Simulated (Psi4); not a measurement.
# C2HCl2Si (SMILES C#C[Si](Cl)Cl): a chain of runs, part 2 of 3

Psi4 1.11. The steps go on from the part before.

## 4. The singlet cation: a structure relaxation at PBE0/def2-SVPD (density fitting) (run 3)

Contents of calc.in:

```
memory 1600 MB

molecule geom {
  1 1
  C      1.343793     0.489008     1.125227
  C      0.537597     0.095168     0.301287
  Si    -0.490309    -0.588586    -1.025246
  Cl    -1.928159    -1.841435    -0.220436
  Cl    -1.415830     0.949515    -2.055995
  H      2.040215     0.846247     1.862830
  symmetry c1
}

set globals {
  geom_maxiter 50
}

e_tot = opt('pbe0/def2-SVPD')
print_variables()
```

The run is started by

```
psi4 -i calc.in -o calc.out -n 1
```

calc.out:

```text
Psi4 1.11 release

gradient() will perform analytic gradient computation.

   => Loading Basis Set <=

    Name: DEF2-SVPD
    Role: ORBITAL
    Keyword: BASIS

         ---------------------------------------------------------
                                   SCF
                              RKS Reference
                        1 Threads,   1525 MiB Core
         ---------------------------------------------------------

  ==> Geometry <==

    Molecular point group: c1
    Full point group: C1

    Geometry (in Angstrom), charge = 1, multiplicity = 1:

       Center              X                  Y                   Z               Mass
    ------------   -----------------  -----------------  -----------------  -----------------
         C            2.206287457746     0.812734570791     1.851634849520    12.000000000000
         C            1.400091457746     0.418894570791     1.027694849520    12.000000000000
         SI           0.372185457746    -0.264859429209    -0.298838150480    27.976926534650
         CL          -1.065664542254    -1.517708429209     0.505971849520    34.968852682000
         CL          -0.553335542254     1.273241570791    -1.329587150480    34.968852682000
         H            2.902709457746     1.169973570791     2.589237849520     1.007825032230

  Running in c1 symmetry.

  Rotational constants: A =      0.07998  B =      0.07346  C =      0.04032 [cm^-1]
  Rotational constants: A =   2397.63264  B =   2202.24742  C =   1208.79300 [MHz]
  Nuclear repulsion =  290.835083902833162

  Charge       = 1
  Multiplicity = 1
  Electrons    = 60
  Nalpha       = 30
  Nbeta        = 30

  ==> Algorithm <==

  SCF Algorithm Type is DF.
  DIIS enabled.
  MOM disabled.
  Fractional occupation disabled.
  Guess Type is SAD.
  Energy threshold   = 1.00e-08
  Density threshold  = 1.00e-08
  Integral threshold = 1.00e-12

  ==> Primary Basis <==

  Basis Set: DEF2-SVPD
    Blend: DEF2-SVPD
    Number of shells: 52
    Number of basis functions: 126
    Number of Cartesian functions: 136
    Spherical Harmonics?: true
    Max angular momentum: 2

  ==> DFT Potential <==

   => LibXC <=

    Version 7.1.2

   => Composite Functional: PBE0 <=

    PBE0 Hyb-GGA Exchange-Correlation Functional

    Deriv               =              1
    GGA                 =           TRUE
    Meta                =          FALSE

    Exchange Hybrid     =           TRUE
    MP2 Hybrid          =          FALSE

   => Exchange Functionals <=

    0.7500   Perdew, Burke & Ernzerhof

   => Exact (HF) Exchange <=

    0.2500               HF

   => Correlation Functionals <=

    1.0000   Perdew, Burke & Ernzerhof

   => LibXC Density Thresholds  <==

    XC_HYB_GGA_XC_PBEH:  1.00E-15

   => Molecular Quadrature <=

    Radial Scheme          =       TREUTLER
    Pruning Scheme         =           NONE
    Nuclear Scheme         =       TREUTLER

    Blocking Scheme        =         OCTREE
    BS radius alpha        =              1
    Pruning alpha          =              1
    Radial Points          =             75
    Spherical Points       =            302
    Total Points           =         130106
    Total Blocks           =           1054
    Max Points             =            255
    Max Functions          =            119
    Weights Tolerance      =       1.00E-15

   => Loading Basis Set <=

    Name: (DEF2-SVPD AUX)
    Role: JKFIT
    Keyword: DF_BASIS_SCF

  ==> Integral Setup <==

  DFHelper Memory: AOs need 0.069 GiB; user supplied 0.744 GiB.
  SCF_SUBTYPE=INCORE selected. In-core MEM_DF algorithm will be used.
  Using in-core AOs.

  ==> MemDFJK: Density-Fitted J/K Matrices <==

    J tasked:                   Yes
    K tasked:                   Yes
    wK tasked:                   No
    Memory [MiB]:               762
    Algorithm:                 Core
    Schwarz Cutoff:           1E-12
    Mask sparsity (%):       3.1620
    Fitting Condition:        1E-10

   => Auxiliary Basis Set <=

  Basis Set: (DEF2-SVPD AUX)
    Blend: DEF2-UNIVERSAL-JKFIT
    Number of shells: 170
    Number of basis functions: 552
    Number of Cartesian functions: 663
    Spherical Harmonics?: true
    Max angular momentum: 4

  Cached 100.0% of DFT collocation blocks in 0.373 [GiB].

  Minimum eigenvalue in the overlap matrix is 4.4196971283E-05.
  Reciprocal condition number of the overlap matrix is 5.8844742664E-06.
    Using symmetric orthogonalization.

  ==> Pre-Iterations <==

  SCF Guess: Superposition of Atomic Densities via on-the-fly atomic UHF (no occupation information).

   -------------------------
    Irrep   Nso     Nmo
   -------------------------
     A        126     126
   -------------------------
    Total     126     126
   -------------------------

  ==> Iterations <==

                           Total Energy        Delta E     RMS |[F,P]|

   @DF-RKS iter SAD: -1285.34051034583058   -1.28534e+03   0.00000e+00
   @DF-RKS iter   1: -1285.25532533238675    8.51850e-02   4.16649e-03 ADIIS/DIIS
   @DF-RKS iter   2: -1284.20280906342100    1.05252e+00   9.31901e-03 ADIIS/DIIS
   @DF-RKS iter   3: -1285.39851704808734   -1.19571e+00   1.75369e-03 ADIIS/DIIS
   @DF-RKS iter   4: -1285.41973825726200   -2.12212e-02   1.31879e-03 ADIIS/DIIS
   @DF-RKS iter   5: -1285.43273301991280   -1.29948e-02   4.59604e-04 ADIIS/DIIS
   @DF-RKS iter   6: -1285.43423939681634   -1.50638e-03   1.60122e-04 ADIIS/DIIS
   @DF-RKS iter   7: -1285.43448822785695   -2.48831e-04   3.77129e-05 DIIS
   @DF-RKS iter   8: -1285.43450458688039   -1.63590e-05   6.22307e-06 DIIS
   @DF-RKS iter   9: -1285.43450511582614   -5.28946e-07   1.48989e-06 DIIS
   @DF-RKS iter  10: -1285.43450514969913   -3.38730e-08   3.41467e-07 DIIS
   @DF-RKS iter  11: -1285.43450515157178   -1.87265e-09   7.14545e-08 DIIS
   @DF-RKS iter  12: -1285.43450515166478   -9.29958e-11   2.48948e-08 DIIS
   @DF-RKS iter  13: -1285.43450515167092   -6.13909e-12   5.56221e-09 DIIS
  Energy and wave function converged.
[... 25 lines left out ...]
    Final Occupation by Irrep:
[... 5 lines left out ...]
  @DF-RKS Final Energy: -1285.43450515167092
[... 3 lines left out ...]
    Nuclear Repulsion Energy =            290.8350839028331620
    One-Electron Energy =               -2339.2300858254720879
    Two-Electron Energy =                 829.1889086199047370
    DFT Exchange-Correlation Energy =     -66.2284118489367586
    Empirical Dispersion Energy =           0.0000000000000000
    VV10 Nonlocal Energy =                  0.0000000000000000
    Total Energy =                      -1285.4345051516709191
[... 14 lines left out ...]
 Dipole X            :         -2.7001139            4.2114019            1.5112880
 Dipole Y            :         -1.3641839            1.3148333           -0.0493506
 Dipole Z            :         -2.8279250            3.1747811            0.3468561
[... 74 lines left out ...]
    Weights Tolerance      =       1.00E-15
[... 92 lines left out ...]
	                                 ==> Convergence Check <==
[... 1 line left out ...]
	Measures of convergence in internal coordinates in au.
[... 4 lines left out ...]
	   Step    Total Energy     Delta E     Max Force     RMS Force      Max Disp      RMS Disp
[... 1 line left out ...]
	  Convergence Criteria     1.00e-06 *    3.00e-04 *             o    1.20e-03 *             o
[... 75 lines left out ...]
                           Total Energy        Delta E     RMS |[F,P]|
[... 1 line left out ...]
   @DF-RKS iter   0: -1285.47778386418736   -1.28548e+03   3.05903e-07
   @DF-RKS iter   1: -1285.47779821698850   -1.43528e-05   4.94692e-08 DIIS
   @DF-RKS iter   2: -1285.47779821692870    5.97993e-11   9.58237e-08 DIIS
   @DF-RKS iter   3: -1285.47779821700942   -8.07177e-11   1.83139e-08 DIIS
   @DF-RKS iter   4: -1285.47779821701374   -4.32010e-12   3.93803e-09 DIIS
  Energy and wave function converged.
[... 25 lines left out ...]
    Final Occupation by Irrep:
[... 5 lines left out ...]
  @DF-RKS Final Energy: -1285.47779821701374
[... 3 lines left out ...]
    Nuclear Repulsion Energy =            298.7453355322555240
    One-Electron Energy =               -2354.7973719585688741
    Two-Electron Energy =                 836.8808788211292722
    DFT Exchange-Correlation Energy =     -66.3066406118295220
    Empirical Dispersion Energy =           0.0000000000000000
    VV10 Nonlocal Energy =                  0.0000000000000000
    Total Energy =                      -1285.4777982170137420
[... 13 lines left out ...]
 L = 1.  Multiply by 2.5417464519 to convert [e a0] to [Debye]
 Dipole X            :         -3.0834477            4.1243024            1.0408547
 Dipole Y            :         -1.1270935            1.4973244            0.3702309
 Dipole Z            :         -2.5744475            3.4279230            0.8534756
 Magnitude           :                                                    1.3960193

 ------------------------------------------------------------------------------------

	total time  =          3 seconds =       0.05 minutes

         ------------------------------------------------------------
                                   SCF GRAD
         ------------------------------------------------------------

  ==> Geometry <==

    Molecular point group: c1
    Full point group: C1

    Geometry (in Angstrom), charge = 1, multiplicity = 1:

       Center              X                  Y                   Z               Mass
    ------------   -----------------  -----------------  -----------------  -----------------
         C            2.253299053980     0.815365970779     1.868764662640    12.000000000000
         C            1.298318605221     0.529539844893     1.167550178912    12.000000000000
         SI           0.050443824314     0.037417945627     0.070966498405    27.976926534650
         CL          -0.927431142078    -1.642008403314     0.322462647420    34.968852682000
         CL          -0.420532425025     1.119255516267    -1.493567616789    34.968852682000
         H            3.081947979114     1.085862880285     2.511343196646     1.007825032230

  Nuclear repulsion =  298.745335532255524

   => Molecular Quadrature <=

    Radial Scheme          =       TREUTLER
    Pruning Scheme         =           NONE
    Nuclear Scheme         =       TREUTLER

    Blocking Scheme        =         OCTREE
    BS radius alpha        =              1
    Pruning alpha          =              1
    Radial Points          =             75
    Spherical Points       =            302
    Total Points           =         129952
    Total Blocks           =           1068
    Max Points             =            256
    Max Functions          =            119
    Weights Tolerance      =       1.00E-15

  -Total Gradient:
     Atom            X                  Y                   Z
    ------   -----------------  -----------------  -----------------
       1       -0.000093645222    -0.001891980858    -0.002899347652
       2       -0.006793059739    -0.000927823497    -0.003308868986
       3        0.001897079713     0.000752936427     0.001673766968
       4        0.003610836333     0.006654633583    -0.002003225449
       5        0.001448716711    -0.005123973782     0.005743399394
       6        0.000073036640     0.000534448814     0.000831297903

	total time  =          1 seconds =       0.02 minutes

    			-----------------------------------------

    			 OPTKING 3.0: for geometry optimizations

    			        with contributions from

    			-----------------------------------------

	                            ===> Fragment 1 <==

	 Z (Atomic Numbers)          Masses                          Geom
	       6.000000            12.000000          4.25811809  1.54081838  3.53145341
	       6.000000            12.000000          2.45346659  1.00068528  2.20635008
	      14.000000            27.976927          0.09532501  0.07070967  0.13410725
	      17.000000            34.968853         -1.75259086 -3.10294618  0.60936609
	      17.000000            34.968853         -0.79469111  2.11508639 -2.82243375
	       1.000000             1.007825          5.82403761  2.05198345  4.74575085

	 - Coordinate -           - BOHR/RAD -       - ANG/DEG -
	 R(1,2)           =         2.303130           1.218764
	 R(1,6)           =         2.046439           1.082929
	 R(2,3)           =         3.274122           1.732591
[... 8 lines of this table left out ...]
	 l(1,2,3)         =         3.141593         180.000000

	        --- Internal Coordinate Step in ANG or DEG, aJ/ANG or AJ/DEG ---
	-------------------------------------------------------------------------------
	           Coordinate      Previous         Force          Change          New
	           ----------      --------        ------          ------        ------
	               R(1,2)       1.21876        0.01291       -0.00000       1.21876
	               R(1,6)       1.08293       -0.00545        0.00000       1.08293
	               R(2,3)       1.73259        0.07434        0.00001       1.73260
[... 8 lines of this table left out ...]
	             l(1,2,3)     180.00000        0.00000       -0.00000     180.00000
	-------------------------------------------------------------------------------

	                                 ==> Convergence Check <==

	Measures of convergence in internal coordinates in au.

	Criteria marked as inactive (o), active & met (*), and active & unmet ( ).

	----------------------------------------------------------------------------------------------
	   Step    Total Energy     Delta E     Max Force     RMS Force      Max Disp      RMS Disp
	----------------------------------------------------------------------------------------------
	  Convergence Criteria     1.00e-06 *    3.00e-04 *             o    1.20e-03 *             o
	----------------------------------------------------------------------------------------------
	    48   -1285.47779822   -2.86e-07 *    6.61e-02      3.21e-02 o    1.82e-05 *    6.47e-06 o  ~
	----------------------------------------------------------------------------------------------

Next Geometry in Ang
	Fragment 1 (Ang)

	    C   2.2533028696   0.8153658958   1.8687656163
	    C   1.2983239987   0.5295392834   1.1675508535
	   Si   0.0504378291   0.0374178782   0.0709647296
	   Cl  -0.9274344879  -1.6420139123   0.3224632985
	   Cl  -0.4205341177   1.1192589513  -1.4935728343
	    H   3.0819498035   1.0858656582   2.5113479037

    Structure for next step:
    Molecular point group: c1
    Full point group: C1

    Geometry (in Angstrom), charge = 1, multiplicity = 1:

    C            2.253304753471     0.815366540556     1.868767120355
    C            1.298325882569     0.529539928124     1.167552357596
    SI           0.050439712973     0.037418522896     0.070966233644
    CL          -0.927432604028    -1.642013267626     0.322464802604
    CL          -0.420532233824     1.119259596001    -1.493571330196
    H            3.081951687334     1.085866302929     2.511349407749

PsiException: Could not converge geometry optimization in 50 iterations.

psi4.driver.p4util.exceptions.OptimizationConvergenceError: Could not converge geometry optimization in 50 iterations.

Printing out the relevant lines from the Psithon --> Python processed input file:
      H      2.040215     0.846247     1.862830
      symmetry c1
    ""","geom")
    core.IO.set_default_namespace("geom")
    core.set_global_option("GEOM_MAXITER", 50)
--> e_tot = opt('pbe0/def2-SVPD')
    print_variables()

!-------------------------------------------------------------!
!                                                             !
!  Could not converge geometry optimization in 50 iterations. !
!                                                             !
!-------------------------------------------------------------!

    Psi4 run time: 0:02:47.09

[set-up sections that repeat, and orbital energies of the middle runs, are left out above]
```

It took 2.8 min on 1 thread of AMD EPYC 9R45 (Zen 5), shared host; peak memory 0.77 GiB.

The run stopped without converging.

## 5. The singlet anion: the energy at PBE0/def2-SVPD (density fitting) (run 4)

Contents of input.inp:

```
memory 1600 MB

molecule system {
  -1 1
  C      1.343793     0.489008     1.125227
  C      0.537597     0.095168     0.301287
  Si    -0.490309    -0.588586    -1.025246
  Cl    -1.928159    -1.841435    -0.220436
  Cl    -1.415830     0.949515    -2.055995
  H      2.040215     0.846247     1.862830
  symmetry c1
}


e, wfn = energy("pbe0/def2-SVPD", return_wfn=True)
print_variables()
```

The run is started by

```
psi4 input.inp input.out -n 1
```

input.out, cut to the lines that bear on the results:

```text
[...]
  Running in c1 symmetry.
[...]
  Nuclear repulsion =  290.835083902833162
[...]
  Multiplicity = 1
[...]
  Nalpha       = 31
  Nbeta        = 31
[...]
    Number of basis functions: 126
[...]
   @DF-RKS iter   1: -1285.51283401901674   -1.72324e-01   5.41585e-03 DIIS/ADIIS
[...]
   @DF-RKS iter   9: -1285.82268671668589   -1.07875e-07   7.66233e-07 DIIS
[...]
  @DF-RKS Final Energy: -1285.82268671668589
   => Energetics <=
    Nuclear Repulsion Energy =            290.8350839028331620
    One-Electron Energy =               -2364.9362290827011748
    Two-Electron Energy =                 854.9804029878347365
    DFT Exchange-Correlation Energy =     -66.7019445246523617
    Empirical Dispersion Energy =           0.0000000000000000
    VV10 Nonlocal Energy =                  0.0000000000000000
    Total Energy =                      -1285.8226867166858938
[...]
```

Wall time 5.1 s (1 thread of AMD EPYC 9R45 (Zen 5), shared host); peak memory 0.66 GiB.

(Part 2 of 3 ends here.)
